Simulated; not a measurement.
**N + HLi (LiNH) (quartet): an exchange reaction of three atoms**

How does the energy of N + HLi (the system N + HLi), spin multiplicity 4 change over two coordinates at once? A grid of runs gives the map.

The runs use an electronic-structure code; UKS B3LYP-D4/aug-cc-pVTZ.

### 1 Reference: N (quartet) by itself, as typed

Contents of input.yaml:

```yaml
crystal:
  periodic: [false, false, false]
  atoms:
    - { symbol: "N", position_ang: [0.0, 0.0, 0.0] }
magnetization:
  spin_polarized: true
  initial_magnetization: 3
basis:
  gaussian: { orbitals: aug-cc-pVTZ }
hamiltonian:
  xc: { name: B3LYP }
```

The run is started by

```bash
> dft run input.yaml --threads 1 --pin off --max-ram 2560MiB --backend cpu --events-out ev --progress --plain --runs-dir out
```

The program printed:

```text
Warning: RAYON_NUM_THREADS=1 ignored (pool sized by the plan → 1); use --threads N
Engine: dft, aarch64-unknown-linux-gnu
Functional definition: B3LYP
  parameter a0 = 0.2
  parameter ax = 0.72
  parameter ac = 0.81
  exchange = (1 - a0 - ax)*slater_x + ax*b88_x + a0*exact_x
  correlation = (1 - ac)*vwn_rpa_c + ac*lyp_c
205 factors; their error is unknown
mean field evaluation 1: about -1485.5996 eV, gradient 7.6e0 eV
mean field evaluation 2: about -1485.7152 eV, gradient 5.3e0 eV
mean field evaluation 4: about -1485.8280 eV, gradient 4.0e-3 eV
mean field evaluation 8: about -1485.8201 eV, gradient 7.7e-5 eV
mean field -1485.82012806 eV, -54.6028825810 hartree, gradient 7.7e-5 eV, S^2 3.753513; 0 other end points of the search recorded, 0 dependent functions left out
reference -1485.82032159 eV, -54.6028896931 hartree; 5, 2 occupied and 41, 44 virtual orbitals, 205 factors
Total energy: -1485.82032159 eV, -54.6028896931 hartree
```

It took 0.25 s on 1 thread of Arm Neoverse V2, shared host; peak memory 0.066 GiB.

### 2 Reference run: LiH, relaxed

Contents of input.yaml:

```yaml
crystal:
  periodic: [false, false, false]
  atoms:
    - { symbol: H, position_ang: [0.0, 0.0, 0.0] }
    - { symbol: Li, position_ang: [1.59, 0.0, 0.0] }
basis:
  gaussian: { orbitals: aug-cc-pVTZ }
hamiltonian:
  xc: { name: B3LYP }
  dispersion: d4
output:
  forces: true
relax:
  f_tol: 0.003
  max_steps: 120
```

The run is started by

```bash
> dft run input.yaml --threads 1 --pin off --max-ram 2560MiB --backend cpu --events-out ev --progress --plain --runs-dir out
```

The program printed (excerpt; [...] marks lines left out):

```text
Warning: RAYON_NUM_THREADS=1 ignored (pool sized by the plan → 1); use --threads N
[...]
Functional definition: B3LYP
[...]
218 factors; their error is unknown
[...]
mean field -220.07300231 eV, -8.0875336642 hartree, gradient 3.4e-5 eV, S^2 0.000000; 0 other end points of the search recorded, 0 dependent functions left out
[...]
reference -220.07322345 eV, -8.0875417908 hartree; 2, 2 occupied and 67, 67 virtual orbitals, 218 factors
relax step   1: F+E_penalty+E_count = -220.09190380 eV  Δ(F+E_penalty+E_count) = +0.000e0 eV  max|allowed force component| = 4.159e-3 eV/Å  Δτ_max = 0.0000 Å  (24 SCF iters, accepted)
[...]
relax step   2: F+E_penalty+E_count = -220.09190512 eV  Δ(F+E_penalty+E_count) = -1.321e-6 eV  max|allowed force component| = 3.517e-4 eV/Å  Δτ_max = 0.0003 Å  (29 SCF iters, accepted)
218 factors; their error is unknown
[...]
mean field -220.07300045 eV, -8.0875335956 hartree, gradient 2.6e-5 eV, S^2 0.000000; 1 other end points of the search recorded, 0 dependent functions left out
[...]
reference -220.07322160 eV, -8.0875417228 hartree; 2, 2 occupied and 67, 67 virtual orbitals, 218 factors
Total energy: -220.09212627 eV, -8.0882364566 hartree
Atom 0 at     0.000293     0.000000     0.000000 Å, force     0.000352     0.000000    -0.000000 eV/Å
Atom 1 at     1.589707    -0.000000    -0.000000 Å, force    -0.000352    -0.000000     0.000000 eV/Å
Dipole moment:     1.189574     0.000000     0.000000 e Å
```

It took 1.7 s on 1 thread of Arm Neoverse V2, shared host; peak memory 0.088 GiB.

The steps of the relaxation:

| step | energy from step 1 (eV) | largest force component (eV/Å) |
| --- | --- | --- |
| 1 | 0.0000 | 0.0042 |
| 2 | 0.0000 | 0.0004 |

The bond:

| bond | before (Å) | after (Å) | change (Å) |
| --- | --- | --- | --- |
| H1–Li2 | 1.590 | 1.589 | -0.001 |

### 3 Plan of the scan

The axes are (1) distance N1–H2: 16 values from 0.816 to 2.816 Å; (2) distance H2–Li3: 16 values from 1.272 to 3.272 Å.

Nothing else is relaxed (the angle N1–H2–Li3 is fixed at 180 degrees). Energies count from N far from the relaxed HLi (each part in its own basis). Points are written as (first, second).

Below, 3 of the grid's runs; all are launched alike.

### 4 Point (1.063 Å, 2.932 Å)

Contents of input.yaml:

```yaml
crystal:
  periodic: [false, false, false]
  atoms:
    - { symbol: "N", position_ang: [-1.063, 0.0, 0.0] }
    - { symbol: H, position_ang: [0.0, 0.0, 0.0] }
    - { symbol: Li, position_ang: [2.932, 0.0, 0.0] }
magnetization:
  spin_polarized: true
  initial_magnetization: 3
basis:
  gaussian: { orbitals: aug-cc-pVTZ }
hamiltonian:
  xc: { name: B3LYP }
  dispersion: d4
output:
  forces: true
```

The run is started by

```bash
> dft run input.yaml --threads 1 --pin off --max-ram 2560MiB --backend cpu --events-out ev --progress --plain --runs-dir out
```

The program printed (excerpt; [...] marks lines left out):

```text
Warning: RAYON_NUM_THREADS=1 ignored (pool sized by the plan → 1); use --threads N
[...]
Functional definition: B3LYP
[...]
423 factors; their error is unknown
[...]
mean field -1707.17606859 eV, -62.7375633552 hartree, gradient 4.0e-5 eV, S^2 3.756056; 0 other end points of the search recorded, 0 dependent functions left out
[...]
reference -1707.17630719 eV, -62.7375721237 hartree; 7, 4 occupied and 108, 111 virtual orbitals, 423 factors
Total energy: -1707.22067695 eV, -62.7392026822 hartree
Atom 0 at    -1.063000     0.000000     0.000000 Å, force     0.522595    -0.000000     0.000000 eV/Å
Atom 1 at     0.000000     0.000000     0.000000 Å, force    -0.521650     0.000000    -0.000000 eV/Å
Atom 2 at     2.932000     0.000000     0.000000 Å, force    -0.000945    -0.000000     0.000000 eV/Å
Dipole moment:     0.509837    -0.000000    -0.000000 e Å
```

Wall time 2.2 s (1 thread of Arm Neoverse V2, shared host); peak memory 0.15 GiB.

That is −30.2 kcal/mol from the zero.

### 5 Grid point (2.476 Å, 1.331 Å)

input.yaml: that of step 4 with these lines changed.

```diff
@@ -3,5 +3,5 @@
   atoms:
-    - { symbol: "N", position_ang: [-1.063, 0.0, 0.0] }
+    - { symbol: "N", position_ang: [-2.476, 0.0, 0.0] }
     - { symbol: H, position_ang: [0.0, 0.0, 0.0] }
-    - { symbol: Li, position_ang: [2.932, 0.0, 0.0] }
+    - { symbol: Li, position_ang: [1.331, 0.0, 0.0] }
 magnetization:
```

The run is started by

```bash
> dft run input.yaml --threads 1 --pin off --max-ram 2560MiB --backend cpu --events-out ev --progress --plain --runs-dir out
```

The program printed (excerpt; [...] marks lines left out):

```text
Warning: RAYON_NUM_THREADS=1 ignored (pool sized by the plan → 1); use --threads N
[...]
Functional definition: B3LYP
[...]
423 factors; their error is unknown
[...]
mean field -1705.63549236 eV, -62.6809482231 hartree, gradient 1.6e-5 eV, S^2 3.755117; 0 other end points of the search recorded, 0 dependent functions left out
[...]
reference -1705.63576217 eV, -62.6809581383 hartree; 7, 4 occupied and 108, 111 virtual orbitals, 423 factors
Total energy: -1705.66106929 eV, -62.6818881578 hartree
Atom 0 at    -2.476000     0.000000     0.000000 Å, force     0.027045     0.000000    -0.000000 eV/Å
Atom 1 at     0.000000     0.000000     0.000000 Å, force    -2.776748    -0.000000     0.000000 eV/Å
Atom 2 at     1.331000     0.000000     0.000000 Å, force     2.749703     0.000000    -0.000000 eV/Å
Dipole moment:     1.283582    -0.000000     0.000000 e Å
```

Wall time 2.4 s (1 thread of Arm Neoverse V2, shared host); peak memory 0.15 GiB.

That is 5.8 kcal/mol from the zero.

### 6 The run at (2.312 Å, 1.751 Å)

input.yaml: that of step 5 with these lines changed.

```diff
@@ -3,5 +3,5 @@
   atoms:
-    - { symbol: "N", position_ang: [-2.476, 0.0, 0.0] }
+    - { symbol: "N", position_ang: [-2.312, 0.0, 0.0] }
     - { symbol: H, position_ang: [0.0, 0.0, 0.0] }
-    - { symbol: Li, position_ang: [1.331, 0.0, 0.0] }
+    - { symbol: Li, position_ang: [1.751, 0.0, 0.0] }
 magnetization:
```

The run is started by

```bash
> dft run input.yaml --threads 1 --pin off --max-ram 2560MiB --backend cpu --events-out ev --progress --plain --runs-dir out
```

The program printed (excerpt; [...] marks lines left out):

```text
Warning: RAYON_NUM_THREADS=1 ignored (pool sized by the plan → 1); use --threads N
[...]
Functional definition: B3LYP
[...]
423 factors; their error is unknown
[...]
mean field -1705.89494608 eV, -62.6904829714 hartree, gradient 4.0e-5 eV, S^2 3.756309; 0 other end points of the search recorded, 0 dependent functions left out
[...]
reference -1705.89520830 eV, -62.6904926076 hartree; 7, 4 occupied and 108, 111 virtual orbitals, 423 factors
Total energy: -1705.91682679 eV, -62.6912870725 hartree
Atom 0 at    -2.312000     0.000000     0.000000 Å, force     0.066388     0.000000    -0.000000 eV/Å
Atom 1 at     0.000000     0.000000     0.000000 Å, force     0.659912    -0.000000     0.000000 eV/Å
Atom 2 at     1.751000     0.000000     0.000000 Å, force    -0.726300    -0.000000    -0.000000 eV/Å
Dipole moment:     1.496574    -0.000000    -0.000000 e Å
```

Wall time 2.4 s (1 thread of Arm Neoverse V2, shared host); peak memory 0.15 GiB.

That is −0.10 kcal/mol from the zero.

### 7 All points together

256 points were computed. Energies in kcal/mol, from N far from the relaxed HLi (each part in its own basis); the table lists every other line.

```tsv
distance H2–Li3 (Å) ↓, distance N1–H2 (Å) →	0.816	0.962	1.175	1.424	1.699	1.997	2.312	2.644
3.100	6.4	−26.9	−25.1	−3.6	18.1	30.8	36.5	39.1
2.768	7.0	−26.6	−25.5	−5.5	13.7	24.4	28.9	30.9
2.453	8.3	−25.7	−25.6	−7.6	8.5	16.4	19.4	20.8
2.155	10.9	−23.6	−24.7	−9.3	2.9	7.9	9.7	10.7
1.880	16.2	−18.8	−21.3	−8.8	−0.6	1.8	2.6	3.3
1.631	22.4	−12.5	−15.7	−6.1	−1.8	−1.5	−1.4	−1.0
1.418	31.5	−2.9	−5.9	2.1	3.3	1.9	1.5	1.7
1.272	41.7	8.0	6.1	13.9	13.5	11.1	10.2	10.3
```

On the same grid, largest force on an atom (eV/Å):

```csv
"distance H2–Li3 (Å) ↓, distance N1–H2 (Å) →",0.816,0.962,1.175,1.424,1.699,1.997,2.312,2.644
3.100,18.0,3.9,3.0,4.0,2.7,1.2,0.8,0.9
2.768,18.1,4.0,2.8,3.6,2.3,1.0,1.2,1.3
2.453,18.2,4.1,2.6,3.1,1.8,1.2,1.4,1.5
2.155,18.3,4.3,2.4,2.5,1.3,1.2,1.4,1.4
1.880,18.4,4.5,2.5,2.1,0.7,0.9,1.0,1.1
1.631,18.4,4.5,2.9,2.3,0.5,0.1,0.2,0.2
1.418,18.2,4.3,4.2,3.4,2.0,1.7,1.6,1.6
1.272,18.1,4.1,6.1,5.3,4.2,3.9,3.8,3.8
```

The ⟨S²⟩ (ħ²) at each point:

```
distance H2–Li3 (Å) ↓, distance N1–H2 (Å) →  0.816  0.962  1.175  1.424  1.699  1.997  2.312  2.644
                                      3.100   3.75   3.76   3.76   3.77   3.85   3.97   4.03   4.06
                                      2.768   3.75   3.76   3.76   3.77   3.83   3.88   3.87   3.82
                                      2.453   3.75   3.76   3.76   3.77   3.81   3.81   3.78   3.76
                                      2.155   3.75   3.76   3.76   3.77   3.79   3.77   3.76   3.76
                                      1.880   3.75   3.76   3.76   3.77   3.77   3.76   3.76   3.76
                                      1.631   3.75   3.76   3.76   3.77   3.77   3.76   3.76   3.75
                                      1.418   3.75   3.76   3.76   3.77   3.76   3.76   3.76   3.75
                                      1.272   3.75   3.76   3.76   3.76   3.76   3.76   3.76   3.75
```

### 8 Summary of results

```
                       quantity                                                                               value
                   lowest point                                                  (1.063 Å, 2.932 Å), −30.2 kcal/mol
         highest computed point                                  (2.816 Å, 3.272 Å), 73.2 kcal/mol above the lowest
largest force on an atom (eV/Å)    0.1 at (1.846 Å, 1.631 Å) to 18.4 at (0.816 Å, 2.015 Å); 0.5 at the lowest point
                      ⟨S²⟩ (ħ²)  3.75 at (2.816 Å, 1.272 Å) to 4.17 at (2.816 Å, 3.272 Å); 3.76 at the lowest point
        time for the whole task                                                     12 min on 1 thread, shared host
```

The lowest computed point is at (1.063 Å, 2.932 Å), −30.2 kcal/mol from N far from the relaxed HLi (each part in its own basis). The highest computed point, (2.816 Å, 3.272 Å), lies 73.2 kcal/mol above the lowest.
